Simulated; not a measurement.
# CuAu2: a trial structure relaxed

Where does CuAu2 go from the start given, ThCu2 type (P6/mmm, No. 191)?

Program: an electronic-structure code. Level of theory: DFT PBE, scalar-relativistic, plane waves, PAW. These are calculated values, not measurements.

## (1) The system as given

The structure is hexagonal, space group P6/mmm (No. 191). The conventional cell has a = 4.130 Å, b = 4.130 Å, c = 3.260 Å, α = 90.00°, β = 90.00°, γ = 120.00°. Cu (site symmetry 6/mmm) is surrounded by 12 Au at 2.89 Å and 2 Cu at 3.26 Å. Au (site symmetry -6m2) is surrounded by 3 Au at 2.38 Å.

Coordinates:

```cif
data_structure
_symmetry_space_group_name_H-M 'P6/mmm'
_symmetry_Int_Tables_number 191
_cell_length_a 4.1297
_cell_length_b 4.1297
_cell_length_c 3.2603
_cell_angle_alpha 90.000
_cell_angle_beta 90.000
_cell_angle_gamma 120.000
_cell_volume 48.15
loop_
_atom_site_label
_atom_site_type_symbol
_atom_site_symmetry_multiplicity
_atom_site_Wyckoff_symbol
_atom_site_fract_x
_atom_site_fract_y
_atom_site_fract_z
_atom_site_occupancy
Cu1 Cu 1 a 0.00000 0.00000 0.00000 1
Au1 Au 2 d 0.33333 0.66667 0.50000 1
```

This is candidate A: ThCu2 type (P6/mmm, No. 191).

## (2) Quick check of gap, pressure and forces (candidate A)

Contents of input.yaml:

```yaml
crystal:
  lattice:
    - [4.1296548631, 0.0, 0.0]
    - [-2.0648274315, 3.5763860203, 0.0]
    - [0.0, 0.0, 3.260254167]
  atoms:
    - { symbol: Cu, position: [0.0, 0.0, 0.0] }
    - { symbol: Au, position: [0.3333333333, 0.6666666667, 0.5] }
    - { symbol: Au, position: [0.6666666667, 0.3333333333, 0.5] }
basis:
  ecutwfc: 420
kpoints:
  mp_grid: { grid: [6, 6, 6] }
hamiltonian:
  xc: pbe
scf:
  occupations: { method: gaussian, width: 0.1 }
  lower_state_search: "off"
output:
  forces: true
  stress: true
  eigenvalues: true
```

Started as:

```
$ dft run input.yaml --threads 1 --pin off --max-ram 2560MiB --backend cpu --events-out ev --progress --plain --runs-dir out
```

The log of the run (excerpt; [...] marks lines left out):

```text
Warning: RAYON_NUM_THREADS=1 ignored (pool sized by the plan → 1); use --threads N
[...]
Pseudopotentials: kind: paw
Pseudopotential: Cu, paw, valence charge 19, recommended cutoff 420 eV (normal), Cu.paw
Pseudopotential: Au, paw, valence charge 19, recommended cutoff 420 eV (normal), Au.paw
Functional definition: PBE
[...]
Crystal: 3 atoms, lattice volume = 48.151 Å³
Basis set: ecut = 420 eV, 911 PW (Γ), exchange–correlation on 60×60×48 points (8 copies of the dense FFT grid, shifted against one another)
Bands: 35, of which v1, the nominal top of the filled ones, is band 29 counted from 1 (28 counted from 0)
Symmetry: 24 space group operations
Space group: P6/mmm (ITA 191), of the structure as read, at distance tolerance 3.6e-5 Å
k-points: 28 of 216
[...]
SCF iter   1: F=—  HF=-32921.791489 eV  |F-HF|=—  |Δ(HF+E_count)|=         —  Δρ=5.13e-3  dr2=7.65e-3  ethr=1.77e-3  ⟨swp⟩=5.8  Hψ=3498  notcnv=0  defer=4
[...]
SCF iter   7: F=-32921.793456 eV  HF=-32921.793456 eV  |F-HF|=1.79e-8  |Δ(HF+E_count)|=   4.67e-8  Δρ=1.38e-5  dr2=6.31e-8  ethr=1.75e-10  ⟨swp⟩=6.4  Hψ=3703  notcnv=0
[...]
SCF converged after 7 iterations
Free energy (F): -32921.793456 eV
[...]
E sigma→0 (E₀):  -32921.791380 eV
Entropy (-TS):   -0.004152 eV (-1.384 meV/atom)
Fermi energy:    18.834891 eV
[...]
--- Forces (eV/Å), atoms counted from 1 ---
  atom   1  Cu    -0.00000000    -0.00000000     0.00000000
  atom   2  Au    -0.00000000     0.00000000     0.00000000
  atom   3  Au    -0.00000000    -0.00000000     0.00000000
[...]
--- Stress (GPa, compression-positive) ---
       46.863562      -0.000000       0.000000
       -0.000000      46.863562       0.000000
        0.000000       0.000000      -4.766582
  P = ⅓ Tr σ = 29.6535 GPa (296.535 kbar)
--- Band table (eV; the first three rows and the last of 28) ---
[...]
```

Wall time 3.8 s (1 thread of Arm Neoverse V2, shared host); peak memory 0.33 GiB.

The probe gives pressure 29.7 GPa, largest force 0.00 eV/Å, gap on this mesh none (metal). Stress or forces are large, so a loose relaxation on a coarse mesh comes first.

## (3) Coarse relaxation (candidate A)

Edit input.yaml of step 2 so:

```diff
@@ -22 +22,6 @@
   eigenvalues: true
+relax:
+  adjacent_minimum: "off"
+  f_tol: 0.04
+  max_steps: 70
+  cell: { stress_tol: 0.4 }
```

Started as:

```
$ dft run input.yaml --threads 1 --pin off --max-ram 2560MiB --backend cpu --events-out ev --progress --plain --runs-dir out
```

The log of the run:

```text
Warning: RAYON_NUM_THREADS=1 ignored (pool sized by the plan → 1); use --threads N
Engine: dft, aarch64-unknown-linux-gnu
[... 4 set-up lines as earlier in the session ...]
  parameter kappa = 0.804
  parameter beta = 0.06672455060314922
  exchange = pbe_x(kappa = kappa, mu = beta*pi^2/3)
  correlation = pbe_c(beta = beta)
Crystal: 3 atoms, lattice volume = 48.151 Å³
Basis set: ecut = 420 eV, 911 PW (Γ), exchange–correlation on 60×60×48 points (8 copies of the dense FFT grid, shifted against one another)
Bands: 35, of which v1, the nominal top of the filled ones, is band 29 counted from 1 (28 counted from 0)
[... 2 set-up lines as earlier in the session ...]
k-points: 28 of 216
Non-local potential: Cu, projectors of the file, l = 0: 3, l = 1: 2, l = 2: 3, l = 3: 1
Non-local potential: Au, projectors of the file, l = 0: 3, l = 1: 2, l = 2: 2, l = 3: 1
PAW form: soft (Blöchl's): semilocal exchange-correlation on the pseudo side does not see the compensation charge
PAW one-centre angular grid: Cu, 590 points (default); XC on 64 Gauss nodes
PAW one-centre angular grid: Au, 590 points (default); XC on 64 Gauss nodes
Initial density: superposition of atomic densities (neutral atoms: chi_scale 0, normalization atom), corrected by the library's trained network
Initial wavefunctions: pseudopotential atomic-orbital guess
Functional: x = pbe(κ = 0.804, μ = 0.2195149727645171), c = pbe(β = 0.06672455060314922)
SCF iter   1: F=—  HF=-32921.791493 eV  |F-HF|=—  |Δ(HF+E_count)|=         —  Δρ=5.13e-3  dr2=7.65e-3  ethr=1.77e-3  ⟨swp⟩=5.8  Hψ=3498  notcnv=0  defer=4
preconditioner: auto → Resta (q_TF=auto, 2.806 Å⁻¹)  ε∞=9.1  [insulator: Δε(μ)=0.259 eV  Ē_g=10.804 eV  σ=0.100 eV  W_gap=0.84  n_scr=20 (ndim 8)  ℏωp=30.7 eV  f_vac=0.000  D(μ)=0.82/eV (n_scr^D=6)  ε∞_Penn≈9.1]
SCF iter   2: F=—  HF=-32921.793570 eV  |F-HF|=—  |Δ(HF+E_count)|=   2.08e-3  Δρ=2.33e-3  dr2=1.66e-3  ethr=1.34e-5  ⟨swp⟩=2.2  Hψ=1818  notcnv=0  defer=4
SCF iter   3: F=—  HF=-32921.793527 eV  |F-HF|=—  |Δ(HF+E_count)|=   4.29e-5  Δρ=1.06e-3  dr2=5.05e-4  ethr=2.92e-6  ⟨swp⟩=2.4  Hψ=1453  notcnv=0  defer=4
SCF iter   4: F=—  HF=-32921.793465 eV  |F-HF|=—  |Δ(HF+E_count)|=   6.22e-5  Δρ=2.61e-4  dr2=4.09e-5  ethr=8.86e-7  ⟨swp⟩=2.0  Hψ=1111  notcnv=0  defer=4
SCF iter   5: F=—  HF=-32921.793456 eV  |F-HF|=—  |Δ(HF+E_count)|=   8.29e-6  Δρ=7.39e-5  dr2=2.53e-6  ethr=7.18e-8  ⟨swp⟩=2.0  Hψ=1411  notcnv=0  defer=4
SCF iter   6: F=—  HF=-32921.793456 eV  |F-HF|=—  |Δ(HF+E_count)|=   2.16e-7  Δρ=2.70e-5  dr2=3.10e-7  ethr=4.45e-9  ⟨swp⟩=2.1  Hψ=1469  notcnv=0  defer=4
SCF iter   7: F=-32921.793456 eV  HF=-32921.793456 eV  |F-HF|=1.78e-8  |Δ(HF+E_count)|=   4.66e-8  Δρ=1.38e-5  dr2=6.29e-8  ethr=1.75e-10  ⟨swp⟩=7.7  Hψ=4027  notcnv=0
SCF 1 converged in 7 iterations: F = -32921.793456 eV  dr2 = 6.29e-8
relax step   1: F+E_penalty+E_count = -32921.79345605 eV  Δ(F+E_penalty+E_count) = +0.000e0 eV  max|allowed force component| = 1.110e-16 eV/Å  Δτ_max = 0.0000 Å  P = +29.654 GPa  Ω = 48.151 Å³  (7 SCF iters, dr2 threshold 1.00e-7 eV, accepted)
Crystal: 3 atoms, lattice volume = 52.486 Å³
Basis set: ecut = 420 eV, 1025 PW (Γ), exchange–correlation on 60×60×48 points (8 copies of the dense FFT grid, shifted against one another)
Initial density: handed on by an earlier stage of this run
Initial wavefunctions: those handed on with the density
iter 1 solved again at ethr=1.92e-4 eV; its pass at ethr=3.10e-3 eV (dr2=1.10e-1 eV) is discarded
SCF iter   1: F=—  HF=-32922.745657 eV  |F-HF|=—  |Δ(HF+E_count)|=         —  Δρ=1.12e-2  dr2=1.10e-1  ethr=1.92e-4  ⟨swp⟩=1.4  Hψ=5398  notcnv=0
preconditioner: auto → Resta (q_TF=auto, 2.766 Å⁻¹)  ε∞=9.5  [insulator: Δε(μ)=0.137 eV  Ē_g=10.110 eV  σ=0.100 eV  W_gap=0.67  n_scr=20 (ndim 8)  ℏωp=29.4 eV  f_vac=0.000  D(μ)=1.08/eV (n_scr^D=6)  ε∞_Penn≈9.5]
SCF iter   2: F=—  HF=-32922.729307 eV  |F-HF|=—  |Δ(HF+E_count)|=   1.64e-2  Δρ=5.73e-3  dr2=3.23e-2  ethr=1.92e-4  ⟨swp⟩=1.0  Hψ=980  notcnv=0
SCF iter   3: F=—  HF=-32922.721938 eV  |F-HF|=—  |Δ(HF+E_count)|=   7.37e-3  Δρ=2.59e-3  dr2=3.61e-3  ethr=5.66e-5  ⟨swp⟩=2.1  Hψ=1307  notcnv=0
SCF iter   4: F=—  HF=-32922.721266 eV  |F-HF|=—  |Δ(HF+E_count)|=   6.72e-4  Δρ=7.33e-4  dr2=2.09e-4  ethr=6.33e-6  ⟨swp⟩=2.0  Hψ=1348  notcnv=0
SCF iter   5: F=—  HF=-32922.721232 eV  |F-HF|=—  |Δ(HF+E_count)|=   3.45e-5  Δρ=1.32e-4  dr2=9.73e-6  ethr=3.66e-7  ⟨swp⟩=2.2  Hψ=1497  notcnv=0
SCF iter   6: F=—  HF=-32922.721231 eV  |F-HF|=—  |Δ(HF+E_count)|=   5.44e-7  Δρ=2.86e-5  dr2=5.30e-7  ethr=1.71e-8  ⟨swp⟩=2.0  Hψ=1438  notcnv=0
SCF iter   7: F=-32922.721231 eV  HF=-32922.721231 eV  |F-HF|=7.10e-8  |Δ(HF+E_count)|=   2.85e-9  Δρ=1.17e-5  dr2=9.97e-8  ethr=5.26e-10  ⟨swp⟩=7.8  Hψ=4555  notcnv=0
SCF 2 converged in 7 iterations: F = -32922.721231 eV  dr2 = 9.97e-8
relax step   2: F+E_penalty+E_count = -32922.72123109 eV  Δ(F+E_penalty+E_count) = -9.278e-1 eV  max|allowed force component| = 1.357e-16 eV/Å  Δτ_max = 0.0000 Å  P = +7.106 GPa  Ω = 52.486 Å³  energy of the carried Pulay correction = -2.450e-3 eV  (7 SCF iters, dr2 threshold 3.00e-7 eV, accepted)
Crystal: 3 atoms, lattice volume = 52.253 Å³
iter 1 solved again at ethr=1.03e-5 eV; its pass at ethr=3.10e-3 eV (dr2=5.88e-3 eV) is discarded
SCF iter   1: F=—  HF=-32923.014502 eV  |F-HF|=—  |Δ(HF+E_count)|=         —  Δρ=4.19e-3  dr2=5.59e-3  ethr=1.03e-5  ⟨swp⟩=2.0  Hψ=6396  notcnv=0
preconditioner: auto → Resta (q_TF=auto, 2.768 Å⁻¹)  ε∞=9.7  [insulator: Δε(μ)=0.202 eV  Ē_g=10.013 eV  σ=0.100 eV  W_gap=0.67  n_scr=20 (ndim 8)  ℏωp=29.5 eV  f_vac=0.000  D(μ)=1.53/eV (n_scr^D=8)  ε∞_Penn≈9.7]
SCF iter   2: F=—  HF=-32923.013621 eV  |F-HF|=—  |Δ(HF+E_count)|=   8.81e-4  Δρ=2.15e-3  dr2=1.64e-3  ethr=9.81e-6  ⟨swp⟩=2.0  Hψ=1063  notcnv=0
SCF iter   3: F=—  HF=-32923.013396 eV  |F-HF|=—  |Δ(HF+E_count)|=   2.26e-4  Δρ=7.36e-4  dr2=1.97e-4  ethr=2.88e-6  ⟨swp⟩=2.3  Hψ=1442  notcnv=0
SCF iter   4: F=—  HF=-32923.013337 eV  |F-HF|=—  |Δ(HF+E_count)|=   5.88e-5  Δρ=2.17e-4  dr2=1.94e-5  ethr=3.45e-7  ⟨swp⟩=2.1  Hψ=1696  notcnv=0
SCF iter   5: F=—  HF=-32923.013337 eV  |F-HF|=—  |Δ(HF+E_count)|=   3.79e-7  Δρ=3.98e-5  dr2=1.23e-6  ethr=3.41e-8  ⟨swp⟩=2.4  Hψ=1436  notcnv=0
SCF iter   6: F=-32923.013337 eV  HF=-32923.013337 eV  |F-HF|=4.85e-8  |Δ(HF+E_count)|=   8.68e-9  Δρ=1.40e-5  dr2=1.18e-7  ethr=5.26e-10  ⟨swp⟩=6.8  Hψ=4528  notcnv=0
SCF 3 converged in 6 iterations: F = -32923.013337 eV  dr2 = 1.18e-7
relax step   3: F+E_penalty+E_count = -32923.01333659 eV  Δ(F+E_penalty+E_count) = -2.921e-1 eV  max|allowed force component| = 8.635e-17 eV/Å  Δτ_max = 0.0000 Å  P = +2.795 GPa  Ω = 52.253 Å³  energy of the carried Pulay correction = -2.544e-3 eV  (6 SCF iters, dr2 threshold 3.00e-7 eV, accepted)
[... from here on, the SCF cycles and remarks between the steps are left out ...]
relax step   4: F+E_penalty+E_count = -32923.21253870 eV  Δ(F+E_penalty+E_count) = -1.992e-1 eV  max|allowed force component| = 8.943e-17 eV/Å  Δτ_max = 0.0000 Å  P = +0.727 GPa  Ω = 51.374 Å³  energy of the carried Pulay correction = -2.290e-3 eV  (8 SCF iters, dr2 threshold 3.00e-7 eV, accepted)
relax step   5: F+E_penalty+E_count = -32923.41157708 eV  Δ(F+E_penalty+E_count) = -1.990e-1 eV  max|allowed force component| = 3.392e-17 eV/Å  Δτ_max = 0.0000 Å  P = +0.487 GPa  Ω = 50.449 Å³  energy of the carried Pulay correction = -2.006e-3 eV  (7 SCF iters, dr2 threshold 3.00e-7 eV, accepted)
relax step   6: F+E_penalty+E_count = -32923.40893721 eV  Δ(F+E_penalty+E_count) = +2.640e-3 eV  max|allowed force component| = 3.701e-17 eV/Å  Δτ_max = 0.0000 Å  P = +1.834 GPa  Ω = 49.936 Å³  energy of the carried Pulay correction = -1.837e-3 eV  (6 SCF iters, dr2 threshold 3.00e-7 eV, rejected (line search))
relax step   7: F+E_penalty+E_count = -32923.42371619 eV  Δ(F+E_penalty+E_count) = -1.214e-2 eV  max|allowed force component| = 7.710e-17 eV/Å  Δτ_max = 0.0000 Å  P = +0.317 GPa  Ω = 50.446 Å³  energy of the carried Pulay correction = -2.053e-3 eV  (6 SCF iters, accepted)
relax step   8: F+E_penalty+E_count = -32923.42391568 eV  Δ(F+E_penalty+E_count) = -1.995e-4 eV  max|allowed force component| = 1.234e-16 eV/Å  Δτ_max = 0.0000 Å  P = +0.019 GPa  Ω = 50.548 Å³  energy of the carried Pulay correction = -2.113e-3 eV  (6 SCF iters, dr2 threshold 3.00e-7 eV, accepted)
relax step   9: F+E_penalty+E_count = -32923.43795415 eV  Δ(F+E_penalty+E_count) = -1.404e-2 eV  max|allowed force component| = 1.172e-16 eV/Å  Δτ_max = 0.0000 Å  P = +0.679 GPa  Ω = 50.548 Å³  stress off target by 1.01e0 GPa  SCF on the basis re-selected at this cell (its energy is not comparable with the rows above)  (6 SCF iters)
relax step  10: F+E_penalty+E_count = -32923.43880255 eV  Δ(F+E_penalty+E_count) = -8.484e-4 eV  max|allowed force component| = 6.785e-17 eV/Å  Δτ_max = 0.0000 Å  P = +0.081 GPa  Ω = 50.789 Å³  energy of the carried Pulay correction = -1.143e-4 eV  (6 SCF iters, dr2 threshold 3.00e-7 eV, accepted)
iter 1 solved again at ethr=8.50e-9 eV; its pass at ethr=3.10e-3 eV (dr2=4.84e-6 eV) is discarded
SCF iter   1: F=—  HF=-32923.438798 eV  |F-HF|=—  |Δ(HF+E_count)|=         —  Δρ=2.39e-4  dr2=6.09e-7  ethr=8.50e-9  ⟨swp⟩=3.6  Hψ=6241  notcnv=0
preconditioner: auto → none  [insulator: Δε(μ)=0.113 eV  Ē_g=10.269 eV  σ=0.100 eV  W_gap=0.54  n_scr=14 (ndim 8)  ℏωp=29.9 eV  f_vac=0.000  D(μ)=2.43/eV (n_scr^D=26)  ε∞_Penn≈9.5]
SCF iter   2: F=—  HF=-32923.438892 eV  |F-HF|=—  |Δ(HF+E_count)|=   9.42e-5  Δρ=1.19e-4  dr2=1.53e-7  ethr=1.07e-9  ⟨swp⟩=1.0  Hψ=980  notcnv=0
SCF iter   3: F=—  HF=-32923.438921 eV  |F-HF|=—  |Δ(HF+E_count)|=   2.88e-5  Δρ=3.47e-6  dr2=2.74e-9  ethr=2.69e-10  ⟨swp⟩=1.6  Hψ=1019  notcnv=0
iter 4 did not close the SCF: its close was put off for the readings that it lacked (scf_convergence_deferred on its scf_iter line)
SCF iter   4: F=-32923.438921 eV  HF=-32923.438921 eV  |F-HF|=2.76e-10  |Δ(HF+E_count)|=   3.61e-9  Δρ=6.40e-7  dr2=5.44e-11  ethr=4.81e-12  ⟨swp⟩=2.0  Hψ=1703  notcnv=0
iter 5 did not close the SCF: its close was put off for the readings that it lacked (scf_convergence_deferred on its scf_iter line)
SCF iter   5: F=-32923.438921 eV  HF=-32923.438921 eV  |F-HF|=1.46e-11  |Δ(HF+E_count)|=  3.27e-10  Δρ=1.62e-7  dr2=1.28e-11  ethr=1.00e-12  ⟨swp⟩=1.0  Hψ=995  notcnv=0
SCF iter   6: F=-32923.438921 eV  HF=-32923.438921 eV  |F-HF|=0.00e0  |Δ(HF+E_count)|=  1.46e-11  Δρ=4.48e-8  dr2=6.79e-13  ethr=1.00e-12  ⟨swp⟩=1.5  Hψ=2108  notcnv=0
SCF 11 converged in 6 iterations: F = -32923.438921 eV  dr2 = 6.79e-13
relax step  11: F+E_penalty+E_count = -32923.43892054 eV  Δ(F+E_penalty+E_count) = -1.180e-4 eV  max|allowed force component| = 6.476e-17 eV/Å  Δτ_max = 0.0000 Å  P = +0.077 GPa  Ω = 50.789 Å³  stress off target by 1.21e-1 GPa  SCF on the basis re-selected at this cell (its energy is not comparable with the rows above)  (6 SCF iters)
basis re-selected at this cell: Δ(F+E_penalty+E_count) = -1.180e-4 eV, ΔP = -0.004 GPa vs the last step (what re-selecting the basis moved, of the pressure what is left beyond the Pulay correction that the steps carried, after the strain that the cell walked since its last selection, with what the two solves' SCF thresholds leave and, on support functions, any second-order correction that the steps lacked; it is no measure of the basis error at this ecutwfc). This SCF's stress stands 1.21e-1 GPa from its target on what of the cell is left free (relax.cell.stress_tol is 4.00e-1 GPa) and its largest allowed force component is 6.48e-17 eV/Å (relax.f_tol is 4.00e-2 eV/Å): within both
SCF converged after 6 iterations
Free energy (F): -32923.438921 eV
Harris-Foulkes:  -32923.438921 eV  (|F-HF|=0.00e0)
Internal energy: -32923.426770 eV  (E = F + TS)
E sigma→0 (E₀):  -32923.432845 eV
Entropy (-TS):   -0.012151 eV (-4.050 meV/atom)
Fermi energy:    17.218529 eV
--- Per-component energies (eV) ---
  E_band       = -875.956206
  E_kinetic    = 1507.736289
  E_local      = -8108.283617  (includes V_loc(G=0)·N_el)
  E_nonlocal   = 545.725652
  E_hartree    = 3515.700460
  E_xc         = -543.650765
  E_vxc        = -663.412464  (∫ρ·V_xc dr)
  E_paw        = -21083.700715  (= ΣΔE_a)
  E_vpaw       = -1189.126144  (= ΣTr[D̂ρ^β])
  E_aug_tail   = 0.003079  (compensation charges beyond the density's cutoff)
  E_ewald      = -8756.957153
  E_smearing   = -0.012151  (= −TS)
  E_closure    = 0.000000  (closes the sum)
  Σ components = -32923.438921   (vs F -32923.438921, Δ=0.00e0)
--- Forces (eV/Å), atoms counted from 1 ---
  atom   1  Cu     0.00000000     0.00000000     0.00000000
  atom   2  Au     0.00000000    -0.00000000     0.00000000
  atom   3  Au    -0.00000000     0.00000000     0.00000000
  max |Σ_I F_I| component: 2.78e-17 eV/Å
--- Stress (GPa, compression-positive) ---
        0.121171       0.000000       0.000000
        0.000000       0.121171       0.000000
        0.000000       0.000000      -0.012755
  P = ⅓ Tr σ = 0.0765 GPa (0.765 kbar)
--- Band table (eV; the first three rows and the last of 28) ---
  k-point 0: bands = ["-94.6466", "-88.1486", "-88.1305", "-52.0406", "-52.0316", "-52.0316", "-39.6732", "-39.6732", "-39.4955", "-39.4934", "-39.4934", "-39.4636", "8.2972", "10.8880", "11.4958", "12.5478", "12.5478", "12.6019", "12.6019", "14.0552", "14.0552", "14.5038", "14.8638", "14.8638", "14.8818", "14.8818", "15.7791", "15.7791", "20.2787", "21.3763", "21.3799", "21.3799", "22.3709", "22.3709", "29.7884"]
  k-point 1: bands = ["-94.6461", "-88.1460", "-88.1279", "-52.0474", "-52.0311", "-52.0311", "-39.6676", "-39.6676", "-39.5550", "-39.5213", "-39.4886", "-39.4886", "8.9633", "11.4882", "12.4760", "12.5078", "12.5078", "12.6031", "12.6031", "13.3099", "13.3099", "14.4419", "14.4419", "14.8058", "15.2497", "15.2497", "15.6734", "15.6734", "20.5394", "21.6073", "22.3155", "22.3155", "22.9933", "22.9933", "26.0966"]
  k-point 2: bands = ["-94.6452", "-88.1408", "-88.1229", "-52.0612", "-52.0300", "-52.0300", "-39.6727", "-39.6564", "-39.6564", "-39.6354", "-39.4790", "-39.4790", "10.3698", "11.7650", "11.7650", "12.7323", "12.7323", "13.0730", "13.0730", "13.1583", "13.6123", "13.6123", "14.8664", "15.5007", "15.5007", "15.5368", "15.5959", "15.5959", "21.1803", "21.9732", "22.4923", "24.2412", "24.2412", "24.4287", "24.4287"]
  k-point 27: bands = ["-94.6447", "-88.1293", "-88.1293", "-52.0680", "-52.0294", "-52.0294", "-39.7115", "-39.7115", "-39.6682", "-39.5628", "-39.5628", "-39.4564", "10.7847", "11.7300", "11.9859", "11.9859", "12.3625", "12.3625", "13.7201", "13.9704", "13.9704", "15.1624", "15.1624", "15.5659", "15.8017", "15.9885", "15.9885", "18.0123", "19.9070", "19.9070", "20.4484", "20.4484", "21.3860", "28.6439", "28.6439"]
--- Relaxed structure (9 steps of the walk, 8 accepted, 2 SCFs on fresh bases) ---
  F+E_penalty+E_count = -32923.43892054 eV   max|allowed force component| = 6.476e-17 eV/Å   (the final SCF, on the basis selected at the relaxed cell)
  cell:  # Å, volume = 50.7890 Å³
    - [4.649200339735198, -3.249945680807583e-11, 0.0]
    - [-2.3246001698394534, 4.026325601510173, 0.0]
    - [0.0, 0.0, 2.713202470590259]
  atoms:
    - { symbol: Cu, position: [-3.7409188907143974e-35, -4.113640073942328e-35, 0.0] }
    - { symbol: Au, position: [0.33333333333333326, 0.6666666666666666, 0.49999999999999994] }
    - { symbol: Au, position: [0.6666666666666665, 0.3333333333333333, 0.49999999999999994] }
```

Run time: 32 s. Hardware: 1 thread of Arm Neoverse V2, shared host; peak memory 0.35 GiB.

Relaxation path:

```csv
step,energy from step 1 (eV/cell),largest force component (eV/Å),pressure (GPa),volume (Å³)
1,0.0000,0.0000,29.65,48.15
2,-0.9278,0.0000,7.11,52.49
3,-1.2199,0.0000,2.80,52.25
4,-1.4191,0.0000,0.73,51.37
5,-1.6181,0.0000,0.49,50.45
6,-1.6155,0.0000,1.83,49.94
7,-1.6303,0.0000,0.32,50.45
8,-1.6305,0.0000,0.02,50.55
9,-1.6445,0.0000,0.68,50.55
10,-1.6453,0.0000,0.08,50.79
11,-1.6455,0.0000,0.08,50.79
```

Step 1 is the start. Steps 9, 11 each repeat the geometry before them on a plane-wave basis chosen anew, so the energy can jump there without any move. Step 6 was tried and not accepted.

|  | before | after | change |
| --- | --- | --- | --- |
| a (Å) | 4.130 | 4.649 | +12.6 % |
| b (Å) | 4.130 | 4.649 | +12.6 % |
| c (Å) | 3.260 | 2.713 | -16.8 % |
| volume (Å³/atom) | 16.05 | 16.93 | +5.5 % |
| shortest distance (Å) | 2.384 | 2.684 | +12.6 % |
| space group (0.01 Å) | P6/mmm | P6/mmm | same |

The run keeps the 24 symmetry operations of the start, so it could not have lowered the symmetry.

(Part 1 of 2 ends here.)
